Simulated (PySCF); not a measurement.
# GaH3 (SMILES [GaH3]), run twice

Aim: the excited states of GaH3 at NEVPT2(6,8)/pcSseg-1 (density fitting with def2-universal-jkfit, 3 states averaged).

The results are computed with PySCF 2.14.0.

6 further runs of the same task are left out: 6 set aside as unsound or not needed.

## Step 1: The molecule

GaH3: 4 atoms, total charge 0, spin state singlet. As SMILES, `[GaH3]`. The coordinates come from a PBE0-D4/def2-TZVP relaxation.

Bond lengths: Ga1–H2 1.568 Å, Ga1–H3 1.568 Å, Ga1–H4 1.568 Å. Angles: H2–Ga1–H3 120.0°, H2–Ga1–H4 120.0°, H3–Ga1–H4 120.0°.

## Step 2: The input as first written

Contents of job.py:

```python
import numpy
from pyscf import gto, scf, mcscf, mrpt

mol = gto.M(
    atom='''
Ga       0.013400      -0.014900      -0.004600
H        0.213400      -0.014900       0.095400
H       -0.552100      -1.477800      -0.009700
H       -0.658400       1.088700      -0.893700
''',
    spin=0,
    max_memory=1860,
    charge=0,
    verbose=4,
    basis='pcsseg-1',
)

hf = scf.RHF(mol)
hf = hf.density_fit(auxbasis='def2-universal-jkfit')
hf.max_cycle = 60
hf.kernel()

cas = mcscf.CASSCF(hf, 8, 6)
cas.fix_spin_(ss=0.0)
cas = cas.state_average_([1 / 3] * 3)
cas.kernel()
ci2 = mcscf.CASCI(hf, cas.ncas, cas.nelecas)
ci2.fix_spin_(ss=0.0)
ci2.fcisolver.nroots = 3
ci2.kernel(cas.mo_coeff)
states = [ci2.e_tot[i] + mrpt.NEVPT(ci2, root=i).kernel() for i in range(3)]
energy = states[0]
print('Final energy', energy)

roots = (numpy.array(states[1:]) - states[0]) * 27.211386
print('state  energy (Eh)  excitation (eV)')
for i, e in enumerate(states):
    print('%3d %16.8f %9.4f' % (i, e, (e - states[0]) * 27.211386))
```

On the command line:

```
$ OMP_NUM_THREADS=1 python job.py
```

What it wrote:

```text
PySCF version 2.14.0

[INPUT] num. atoms = 4
[INPUT] num. electrons = 34
[INPUT] charge = 0
[INPUT] spin (= nelec alpha-beta = 2S) = 0
[INPUT] symmetry False subgroup None
[INPUT] Mole.unit = angstrom
[INPUT] Symbol           X                Y                Z      unit          X                Y                Z       unit  Magmom
[INPUT]  1 Ga     0.013400000000  -0.014900000000  -0.004600000000 AA    0.025322330069  -0.028156919256  -0.008692740173 Bohr   0.0
[INPUT]  2 H      0.213400000000  -0.014900000000   0.095400000000 AA    0.403267554982  -0.028156919256   0.180279872284 Bohr   0.0
[INPUT]  3 H     -0.552100000000  -1.477800000000  -0.009700000000 AA   -1.043317793372  -2.792637266882  -0.018330343408 Bohr   0.0
[INPUT]  4 H     -0.658400000000   1.088700000000  -0.893700000000 AA   -1.244195680414   2.057344831814  -1.688848237524 Bohr   0.0

[... 47 lines left out ...]
converged SCF energy = -1904.62952767169
[... 88 lines left out ...]
1-step CASSCF converged in  24 macro (205 JK  54 micro) steps
[... 7 lines left out ...]
  State 0 weight 0.333333  E = -1904.68018468818 S^2 = 0.0000000
[... 7 lines left out ...]
sorting_mo_energy = False
[... 17 lines left out ...]
CASCI state   0  E = -1904.68018468813  E(CI) = -7.66218272729520  S^2 = 0.0000000
[... 8 lines left out ...]
Natural orbital (expansion on meta-Lowdin AOs) in CAS space
[... 75 lines left out ...]
Nevpt2 Energy = -0.324905336023631
[... 42 lines left out ...]
Final energy -1905.0055271835495
[... 3 lines left out ...]
  2   -1904.82074487    5.0282
```

Wall time 32 s (1 thread of AMD EPYC 7R43 (Zen 3), shared host); peak memory 0.16 GiB.

## Step 3: What went wrong

The program ended normally, but the settings are unsound, so its numbers aren't properties of the molecule.

What is wrong: two atoms lie on top of or far too near each other. As the program read them, the closest atoms are 0.22 Å apart, against 1.57 Å in the sound input.

## Step 4: Try two

Contents of job.py:

```python
import numpy
from pyscf import gto, mcscf, mrpt

mol = gto.Mole()
mol.atom = 'Ga 0.013400 -0.014900 -0.004600; H 1.252400 0.343800 0.887700; H -0.552100 -1.477800 -0.009700; H -0.658400 1.088700 -0.893700'
mol.verbose = 4
mol.charge = 0
mol.max_memory = 1860
mol.basis = 'pcsseg-1'
mol.build()

hf = mol.RHF()
hf = hf.density_fit(auxbasis='def2-universal-jkfit')
hf.kernel()

cas = mcscf.CASSCF(hf, 8, 6)
cas.fix_spin_(ss=0.0)
cas = cas.state_average_([1 / 3] * 3)
cas.kernel()
ci2 = mcscf.CASCI(hf, cas.ncas, cas.nelecas)
ci2.fix_spin_(ss=0.0)
ci2.fcisolver.nroots = 3
ci2.kernel(cas.mo_coeff)
states = [ci2.e_tot[i] + mrpt.NEVPT(ci2, root=i).kernel() for i in range(3)]
e_tot = states[0]
print('E(%s) = %.9f' % ('NEVPT2', e_tot))

roots = (numpy.array(states[1:]) - states[0]) * 27.211386
print('state  energy (Eh)  excitation (eV)')
for i, e in enumerate(states):
    print('%3d %16.8f %9.4f' % (i, e, (e - states[0]) * 27.211386))
```

On the command line:

```
$ OMP_NUM_THREADS=1 python job.py
```

What it wrote:

```text
PySCF version 2.14.0

[INPUT] num. atoms = 4
[INPUT] num. electrons = 34
[INPUT] charge = 0
[INPUT] spin (= nelec alpha-beta = 2S) = 0
[INPUT] symmetry False subgroup None
[INPUT] Mole.unit = angstrom
[INPUT] Symbol           X                Y                Z      unit          X                Y                Z       unit  Magmom
[INPUT]  1 Ga     0.013400000000  -0.014900000000  -0.004600000000 AA    0.025322330069  -0.028156919256  -0.008692740173 Bohr   0.0
[INPUT]  2 H      1.252400000000   0.343800000000   0.887700000000 AA    2.366692998405   0.649687841625   1.677509880776 Bohr   0.0
[INPUT]  3 H     -0.552100000000  -1.477800000000  -0.009700000000 AA   -1.043317793372  -2.792637266882  -0.018330343408 Bohr   0.0
[INPUT]  4 H     -0.658400000000   1.088700000000  -0.893700000000 AA   -1.244195680414   2.057344831814  -1.688848237524 Bohr   0.0

[... 78 lines left out ...]
State-average over 3 states with weights [0.3333333333333333, 0.3333333333333333, 0.3333333333333333]
[... 35 lines left out ...]
CASCI state-averaged energy = -1924.64898330664
[... 3 lines left out ...]
  State 2 weight 0.333333  E = -1924.58307020848 S^2 = 0.0000000
[... 22 lines left out ...]
CASCI converged
[... 2 lines left out ...]
CASCI state   2  E = -1924.58307020793  E(CI) = -7.18551096862302  S^2 = 0.0000000
[... 47 lines left out ...]
Natural orbital (expansion on meta-Lowdin AOs) in CAS space
[... 75 lines left out ...]
Nevpt2 Energy = -0.337373320845945
[... 4 lines left out ...]
  2   -1924.92044353    5.2969
```

Wall time 29 s (1 thread of AMD EPYC 7R43 (Zen 3), shared host); peak memory 0.16 GiB.

The roots found:

| excited state | energy (eV) |
| --- | --- |
| 1 | 5.278 |
| 2 | 5.297 |

## Step 5: Outcome

At NEVPT2(6,8)/pcSseg-1 (density fitting with def2-universal-jkfit, 3 states averaged):

```
                                         quantity           value
                  energy of the lowest of 3 roots  -1925.11510 Eh
             dipole moment (Hartree–Fock density)          0.00 D
              HOMO energy (Hartree–Fock orbitals)       -11.75 eV
              LUMO energy (Hartree–Fock orbitals)         0.92 eV
            HOMO–LUMO gap (Hartree–Fock orbitals)        12.67 eV
lowest excitation energy within this active space         5.28 eV
```

The first attempt's energy was +547.209 eV off this one.
